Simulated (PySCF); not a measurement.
# H₈NPSi₂: core binding energies at several levels of theory, part 3 of 4

PySCF 2.14.0. Atoms count from 0. The steps go on from the part before.

## 8. Core holes by ΔSCF: SCAN, X2C

What the job is given:

```
{"job": {"kind": "xps", "basis": "pcX-1"}, "charge": 0, "multiplicity": 1}
N      1.988358     0.631896     0.766392
Si     1.213948    -0.701975    -0.008749
P     -0.463637    -0.057173    -1.412273
Si    -1.934403     0.427161     0.228751
H      1.555771     1.055389     1.579369
H      2.480314     1.325877     0.214820
H      2.203851    -1.425508    -0.861913
H      0.706061    -1.602841     1.070974
H     -0.961290    -1.376395    -1.657821
H     -3.243068     0.855788    -0.349970
H     -1.359602     1.571776     1.003671
H     -2.172603    -0.705652     1.177713
```

Method: delta-SCF UKS SCAN, pcX-1 on the ionised atom, pcseg-1 elsewhere, spin-free X2C.

What it wrote:

```text
ground state, core basis on atom 0 (N), 118 functions
  cycle   1  E = -981.67684816  |g| = 4.74e-01
  cycle   2  E = -981.59734743  |g| = 7.60e-01
  cycle   3  E = -981.72774483  |g| = 7.75e-02
  cycle   4  E = -981.72913605  |g| = 3.16e-02
  cycle   5  E = -981.72949742  |g| = 8.60e-03
  cycle   6  E = -981.72952372  |g| = 2.08e-03
  cycle   7  E = -981.72952439  |g| = 6.61e-04
  cycle   8  E = -981.72952394  |g| = 5.79e-05
  E(ground) = -981.81509986 Eh
hole in N 1s of atom 0
  cycle   1  E = -966.15814751  |g| = 1.85e+00
  cycle   2  E = -964.22084522  |g| = 2.32e+00
  cycle   3  E = -966.57867704  |g| = 6.58e-01
  cycle   4  E = -966.78492535  |g| = 2.89e-01
  cycle   5  E = -966.84474554  |g| = 1.13e-01
  cycle   6  E = -966.85337887  |g| = 2.01e-02
  cycle   7  E = -966.85369061  |g| = 6.88e-03
  cycle   8  E = -966.85372678  |g| = 1.41e-03
  cycle   9  E = -966.85372666  |g| = 6.42e-04
  cycle  10  E = -966.85372771  |g| = 2.82e-04
  E(ion) = -966.93870399 Eh   <S^2> = 0.7637   hole on atom = 1.000   binding energy = 404.807 eV
ground state, core basis on atom 1 (Si), 130 functions
  cycle   1  E = -981.82742074  |g| = 1.85e-01
  cycle   2  E = -981.82691841  |g| = 6.75e-02
  cycle   3  E = -981.82647078  |g| = 7.64e-02
  cycle   4  E = -981.82784169  |g| = 7.12e-03
  cycle   5  E = -981.82784742  |g| = 8.75e-04
  cycle   6  E = -981.82784920  |g| = 2.01e-04
  E(ground) = -981.87309234 Eh
hole in Si 1s of atom 1
  cycle   1  E = -912.88360030  |g| = 4.35e+00
  cycle   2  E = -912.81107951  |g| = 2.17e+00
  cycle   3  E = -913.37079763  |g| = 8.84e-01
  cycle   4  E = -913.86933584  |g| = 3.20e-01
  cycle   5  E = -913.94221925  |g| = 8.09e-02
  cycle   6  E = -913.94593218  |g| = 3.69e-02
  cycle   7  E = -913.94680516  |g| = 8.69e-03
  cycle   8  E = -913.94685599  |g| = 2.73e-03
  cycle   9  E = -913.94686033  |g| = 1.63e-03
  cycle  10  E = -913.94686268  |g| = 2.69e-04
  E(ion) = -914.00092178 Eh   <S^2> = 0.7524   hole on atom = 1.000   binding energy = 1846.896 eV
hole in Si 2p of atom 1
  cycle   1  E = -977.54175695  |g| = 1.23e+00
  cycle   2  E = -977.25074083  |g| = 1.19e+00
  cycle   3  E = -977.78243129  |g| = 3.35e-01
  cycle   4  E = -977.86272059  |g| = 1.03e-01
  cycle   5  E = -977.86962375  |g| = 3.78e-02
  cycle   6  E = -977.87060674  |g| = 7.79e-03
  cycle   7  E = -977.87064674  |g| = 2.22e-03
  cycle   8  E = -977.87064921  |g| = 5.46e-04
  cycle   9  E = -977.87064882  |g| = 3.72e-04
  E(ion) = -977.92742518 Eh   <S^2> = 0.7515   hole on atom = 1.003   binding energy = 107.367 eV
  2p3/2 = 107.147 eV   2p1/2 = 107.767 eV
ground state, core basis on atom 2 (P), 130 functions
  cycle   1  E = -981.84364932  |g| = 2.15e-01
  cycle   2  E = -981.84316448  |g| = 6.08e-02
  cycle   3  E = -981.84275139  |g| = 7.26e-02
  cycle   4  E = -981.84450493  |g| = 5.01e-03
  cycle   5  E = -981.84451054  |g| = 2.73e-03
  cycle   6  E = -981.84451253  |g| = 4.07e-04
  E(ground) = -981.90152248 Eh
hole in P 1s of atom 2
  cycle   1  E = -901.69935036  |g| = 4.72e+00
  cycle   2  E = -901.74687462  |g| = 2.19e+00
  cycle   3  E = -902.13299569  |g| = 1.06e+00
  cycle   4  E = -902.78094864  |g| = 3.78e-01
  cycle   5  E = -902.85037064  |g| = 1.71e-01
  cycle   6  E = -902.86344965  |g| = 4.71e-02
  cycle   7  E = -902.86457453  |g| = 1.17e-02
  cycle   8  E = -902.86465687  |g| = 3.65e-03
  cycle   9  E = -902.86466777  |g| = 7.72e-04
  cycle  10  E = -902.86466895  |g| = 1.81e-04
  E(ion) = -902.92271031 Eh   <S^2> = 0.7519   hole on atom = 1.000   binding energy = 2149.123 eV
hole in P 2p of atom 2
  cycle   1  E = -976.43328383  |g| = 1.39e+00
  cycle   2  E = -976.17258943  |g| = 1.28e+00
  cycle   3  E = -976.74074083  |g| = 3.96e-01
  cycle   4  E = -976.82465479  |g| = 1.63e-01
  cycle   5  E = -976.83449324  |g| = 6.46e-02
  cycle   6  E = -976.83697296  |g| = 1.06e-02
  cycle   7  E = -976.83703401  |g| = 4.73e-03
  cycle   8  E = -976.83705243  |g| = 7.67e-04
  cycle   9  E = -976.83705496  |g| = 2.94e-04
  E(ion) = -976.90456983 Eh   <S^2> = 0.7534   hole on atom = 1.002   binding energy = 135.974 eV
  2p3/2 = 135.736 eV   2p1/2 = 136.622 eV
ground state, core basis on atom 3 (Si), 130 functions
  cycle   1  E = -981.82525149  |g| = 1.86e-01
  cycle   2  E = -981.82446789  |g| = 6.87e-02
  cycle   3  E = -981.82435129  |g| = 6.79e-02
  cycle   4  E = -981.82613079  |g| = 9.62e-03
  cycle   5  E = -981.82614524  |g| = 3.70e-03
  cycle   6  E = -981.82615104  |g| = 3.33e-04
  E(ground) = -981.87163600 Eh
hole in Si 1s of atom 3
  cycle   1  E = -912.89332829  |g| = 4.35e+00
  cycle   2  E = -912.24301147  |g| = 2.36e+00
  cycle   3  E = -912.96156970  |g| = 1.16e+00
  cycle   4  E = -913.90363644  |g| = 3.12e-01
  cycle   5  E = -913.95239137  |g| = 1.24e-01
  cycle   6  E = -913.95838150  |g| = 5.75e-02
  cycle   7  E = -913.96019550  |g| = 1.45e-02
  cycle   8  E = -913.96034543  |g| = 4.47e-03
  cycle   9  E = -913.96036330  |g| = 1.16e-03
  cycle  10  E = -913.96036446  |g| = 2.80e-04
  E(ion) = -914.01443896 Eh   <S^2> = 0.7525   hole on atom = 1.000   binding energy = 1846.488 eV
hole in Si 2p of atom 3
  cycle   1  E = -977.54900880  |g| = 1.23e+00
  cycle   2  E = -977.12752544  |g| = 1.25e+00
  cycle   3  E = -977.76776321  |g| = 3.84e-01
  cycle   4  E = -977.87274891  |g| = 1.20e-01
  cycle   5  E = -977.87917303  |g| = 5.34e-02
  cycle   6  E = -977.88080986  |g| = 1.55e-02
  cycle   7  E = -977.88094048  |g| = 4.69e-03
  cycle   8  E = -977.88095510  |g| = 1.85e-03
  cycle   9  E = -977.88095751  |g| = 3.82e-04
  E(ion) = -977.93813866 Eh   <S^2> = 0.7529   hole on atom = 1.002   binding energy = 107.036 eV
  2p3/2 = 106.816 eV   2p1/2 = 107.436 eV
```

Run time: 31 s. Hardware: 1 thread of Arm Neoverse V1, shared host; peak memory 0.5 GiB.

The holes in one table. −ε is the ground-state orbital energy:

| hole | stands for | environment | ΔSCF (eV; 2p as the shell's mean) | −ε (eV) | ⟨S²⟩ |
| --- | --- | --- | --- | --- | --- |
| N1s on N0 | N0 | nitrogen bonded to Si, 2 H | 404.81 | 385.6 | 0.764 |
| Si1s on Si1 | Si1 | silicon bonded to N, P, 2 H | 1846.90 | 1793.9 | 0.752 |
| Si2p on Si1 | Si1 | silicon bonded to N, P, 2 H | 107.35 | 96.7 | 0.752 |
| P1s on P2 | P2 | phosphorus bonded to 2 Si, H | 2149.12 | 2092.4 | 0.752 |
| P2p on P2 | P2 | phosphorus bonded to 2 Si, H | 136.03 | 125.4 | 0.753 |
| Si1s on Si3 | Si3 | silicon bonded to P, 3 H | 1846.49 | 1793.6 | 0.752 |
| Si2p on Si3 | Si3 | silicon bonded to P, 3 H | 107.02 | 96.4 | 0.753 |

With the spin-orbit splitting: Si1 2p3/2 107.15, 2p1/2 107.77 eV; P2 2p3/2 135.74, 2p1/2 136.62 eV; Si3 2p3/2 106.82, 2p1/2 107.44 eV. The table gives each 2p level as the mean over the whole 2p shell (two parts 2p3/2, one part 2p1/2), which differs a little from the single hole in the log.

## 9. Core-electron binding energies: SCAN, X2C

Same as in step 8 but for these lines:

```diff
@@ -1,2 +1,2 @@
-{"job": {"kind": "xps", "basis": "pcX-1"}, "charge": 0, "multiplicity": 1}
+{"job": {"kind": "xps", "basis": "def2-TZVP"}, "charge": 0, "multiplicity": 1}
 N      1.988358     0.631896     0.766392
```

With the program's defaults for keys left out, this is: delta-SCF UKS SCAN, def2-TZVP on the ionised atom, pcseg-1 elsewhere, spin-free X2C.

What it wrote:

```text
ground state, core basis on atom 0 (N), 125 functions
  cycle   1  E = -981.70350625  |g| = 4.98e-01
  cycle   2  E = -981.60620897  |g| = 8.17e-01
  cycle   3  E = -981.75975506  |g| = 7.97e-02
  cycle   4  E = -981.76130512  |g| = 3.23e-02
  cycle   5  E = -981.76169321  |g| = 8.02e-03
  cycle   6  E = -981.76171775  |g| = 1.56e-03
  cycle   7  E = -981.76171855  |g| = 5.37e-04
  cycle   8  E = -981.76171770  |g| = 6.72e-05
  E(ground) = -981.84771122 Eh
hole in N 1s of atom 0
  cycle   1  E = -966.18527255  |g| = 1.80e+00
  cycle   2  E = -964.25291367  |g| = 2.14e+00
  cycle   3  E = -966.52851779  |g| = 7.32e-01
  cycle   4  E = -966.81464312  |g| = 2.53e-01
  cycle   5  E = -966.85512703  |g| = 1.26e-01
  cycle   6  E = -966.86613173  |g| = 2.08e-02
  cycle   7  E = -966.86646315  |g| = 6.95e-03
  cycle   8  E = -966.86650444  |g| = 1.54e-03
  cycle   9  E = -966.86650541  |g| = 6.46e-04
  cycle  10  E = -966.86650533  |g| = 3.14e-04
  E(ion) = -966.95140511 Eh   <S^2> = 0.7631   hole on atom = 1.000   binding energy = 405.349 eV
ground state, core basis on atom 1 (Si), 127 functions
  cycle   1  E = -981.77906051  |g| = 5.05e-02
  cycle   2  E = -981.77885100  |g| = 4.79e-02
  cycle   3  E = -981.77939334  |g| = 1.03e-02
  cycle   4  E = -981.77943498  |g| = 1.96e-03
  cycle   5  E = -981.77943859  |g| = 9.18e-04
  cycle   6  E = -981.77943881  |g| = 2.29e-04
  E(ground) = -981.82578924 Eh
hole in Si 1s of atom 1
  cycle   1  E = -912.81755408  |g| = 2.95e+00
  cycle   2  E = -912.52036741  |g| = 1.87e+00
  cycle   3  E = -913.20243763  |g| = 8.29e-01
  cycle   4  E = -913.72470910  |g| = 2.19e-01
  cycle   5  E = -913.75802483  |g| = 7.35e-02
  cycle   6  E = -913.76167376  |g| = 2.22e-02
  cycle   7  E = -913.76196295  |g| = 7.68e-03
  cycle   8  E = -913.76200317  |g| = 2.08e-03
  cycle   9  E = -913.76200413  |g| = 1.23e-03
  cycle  10  E = -913.76200522  |g| = 3.09e-04
  E(ion) = -913.81681839 Eh   <S^2> = 0.7522   hole on atom = 1.000   binding energy = 1850.618 eV
hole in Si 2p of atom 1
  cycle   1  E = -977.49488385  |g| = 1.19e+00
  cycle   2  E = -977.08492595  |g| = 1.21e+00
  cycle   3  E = -977.69762395  |g| = 3.94e-01
  cycle   4  E = -977.81224362  |g| = 1.06e-01
  cycle   5  E = -977.81948666  |g| = 4.29e-02
  cycle   6  E = -977.82072275  |g| = 9.44e-03
  cycle   7  E = -977.82078152  |g| = 2.04e-03
  cycle   8  E = -977.82078461  |g| = 1.20e-03
  cycle   9  E = -977.82078430  |g| = 4.45e-04
  E(ion) = -977.87967104 Eh   <S^2> = 0.7514   hole on atom = 1.003   binding energy = 107.379 eV
  2p3/2 = 107.166 eV   2p1/2 = 107.777 eV
ground state, core basis on atom 2 (P), 127 functions
  cycle   1  E = -981.76631258  |g| = 4.52e-02
  cycle   2  E = -981.76564925  |g| = 6.10e-02
  cycle   3  E = -981.76702915  |g| = 6.36e-03
  cycle   4  E = -981.76703840  |g| = 1.99e-03
  cycle   5  E = -981.76703833  |g| = 6.30e-04
  cycle   6  E = -981.76703893  |g| = 1.85e-04
  E(ground) = -981.82568363 Eh
hole in P 1s of atom 2
  cycle   1  E = -901.60094666  |g| = 3.20e+00
  cycle   2  E = -899.65438694  |g| = 2.22e+00
  cycle   3  E = -895.44744336  |g| = 2.88e+00
  cycle   4  E = -902.37872991  |g| = 6.49e-01
  cycle   5  E = -902.61210648  |g| = 1.70e-01
  cycle   6  E = -902.63346927  |g| = 1.00e-01
  cycle   7  E = -902.63861931  |g| = 3.55e-02
  cycle   8  E = -902.63935387  |g| = 9.08e-03
  cycle   9  E = -902.63940600  |g| = 2.50e-03
  cycle  10  E = -902.63940798  |g| = 7.18e-04
  cycle  11  E = -902.63941135  |g| = 2.46e-04
  E(ion) = -902.69862515 Eh   <S^2> = 0.7518   hole on atom = 1.000   binding energy = 2153.157 eV
hole in P 2p of atom 2
  cycle   1  E = -976.35185155  |g| = 1.33e+00
  cycle   2  E = -975.95556650  |g| = 1.28e+00
  cycle   3  E = -976.61000800  |g| = 4.68e-01
  cycle   4  E = -976.73757377  |g| = 1.65e-01
  cycle   5  E = -976.74709665  |g| = 7.12e-02
  cycle   6  E = -976.75024413  |g| = 1.14e-02
  cycle   7  E = -976.75031706  |g| = 5.42e-03
  cycle   8  E = -976.75033760  |g| = 8.50e-04
  cycle   9  E = -976.75033820  |g| = 3.47e-04
  E(ion) = -976.82050568 Eh   <S^2> = 0.7533   hole on atom = 1.002   binding energy = 136.198 eV
  2p3/2 = 135.964 eV   2p1/2 = 136.837 eV
ground state, core basis on atom 3 (Si), 127 functions
  cycle   1  E = -981.77243277  |g| = 5.31e-02
  cycle   2  E = -981.77206204  |g| = 5.06e-02
  cycle   3  E = -981.77286916  |g| = 1.39e-02
  cycle   4  E = -981.77293840  |g| = 2.01e-03
  cycle   5  E = -981.77293957  |g| = 7.44e-04
  cycle   6  E = -981.77293888  |g| = 1.75e-04
  E(ground) = -981.81944941 Eh
hole in Si 1s of atom 3
  cycle   1  E = -912.82094311  |g| = 2.95e+00
  cycle   2  E = -911.34668498  |g| = 2.21e+00
  cycle   3  E = -912.48186091  |g| = 1.31e+00
  cycle   4  E = -913.75277986  |g| = 1.58e-01
  cycle   5  E = -913.75954000  |g| = 1.19e-01
  cycle   6  E = -913.76647150  |g| = 4.73e-02
  cycle   7  E = -913.76789002  |g| = 8.24e-03
  cycle   8  E = -913.76794049  |g| = 2.82e-03
  cycle   9  E = -913.76794893  |g| = 1.09e-03
  cycle  10  E = -913.76794884  |g| = 2.76e-04
  E(ion) = -913.82264005 Eh   <S^2> = 0.7524   hole on atom = 1.000   binding energy = 1850.287 eV
hole in Si 2p of atom 3
  cycle   1  E = -977.49484426  |g| = 1.18e+00
  cycle   2  E = -976.67922581  |g| = 1.41e+00
  cycle   3  E = -977.63439707  |g| = 5.18e-01
  cycle   4  E = -977.81295125  |g| = 1.40e-01
  cycle   5  E = -977.81863996  |g| = 7.46e-02
  cycle   6  E = -977.82206376  |g| = 2.24e-02
  cycle   7  E = -977.82237229  |g| = 4.96e-03
  cycle   8  E = -977.82239178  |g| = 2.29e-03
  cycle   9  E = -977.82239614  |g| = 5.47e-04
  cycle  10  E = -977.82239571  |g| = 2.16e-04
  E(ion) = -977.88176989 Eh   <S^2> = 0.7529   hole on atom = 1.003   binding energy = 107.150 eV
  2p3/2 = 106.936 eV   2p1/2 = 107.547 eV
```

Run time: 35 s. Hardware: 1 thread of Arm Neoverse V1, shared host; peak memory 0.5 GiB.

The holes in one table. −ε is the ground-state orbital energy:

| hole | stands for | environment | ΔSCF (eV; 2p as the shell's mean) | −ε (eV) | ⟨S²⟩ |
| --- | --- | --- | --- | --- | --- |
| N1s on N0 | N0 | nitrogen bonded to Si, 2 H | 405.35 | 385.7 | 0.763 |
| Si1s on Si1 | Si1 | silicon bonded to N, P, 2 H | 1850.62 | 1794.8 | 0.752 |
| Si2p on Si1 | Si1 | silicon bonded to N, P, 2 H | 107.37 | 96.7 | 0.751 |
| P1s on P2 | P2 | phosphorus bonded to 2 Si, H | 2153.16 | 2093.5 | 0.752 |
| P2p on P2 | P2 | phosphorus bonded to 2 Si, H | 136.25 | 125.5 | 0.753 |
| Si1s on Si3 | Si3 | silicon bonded to P, 3 H | 1850.29 | 1794.5 | 0.752 |
| Si2p on Si3 | Si3 | silicon bonded to P, 3 H | 107.14 | 96.5 | 0.753 |

With the spin-orbit splitting: Si1 2p3/2 107.17, 2p1/2 107.78 eV; P2 2p3/2 135.96, 2p1/2 136.84 eV; Si3 2p3/2 106.94, 2p1/2 107.55 eV. The table gives each 2p level as the mean over the whole 2p shell (two parts 2p3/2, one part 2p1/2), which differs a little from the single hole in the log.

[end of part 3 of 4]
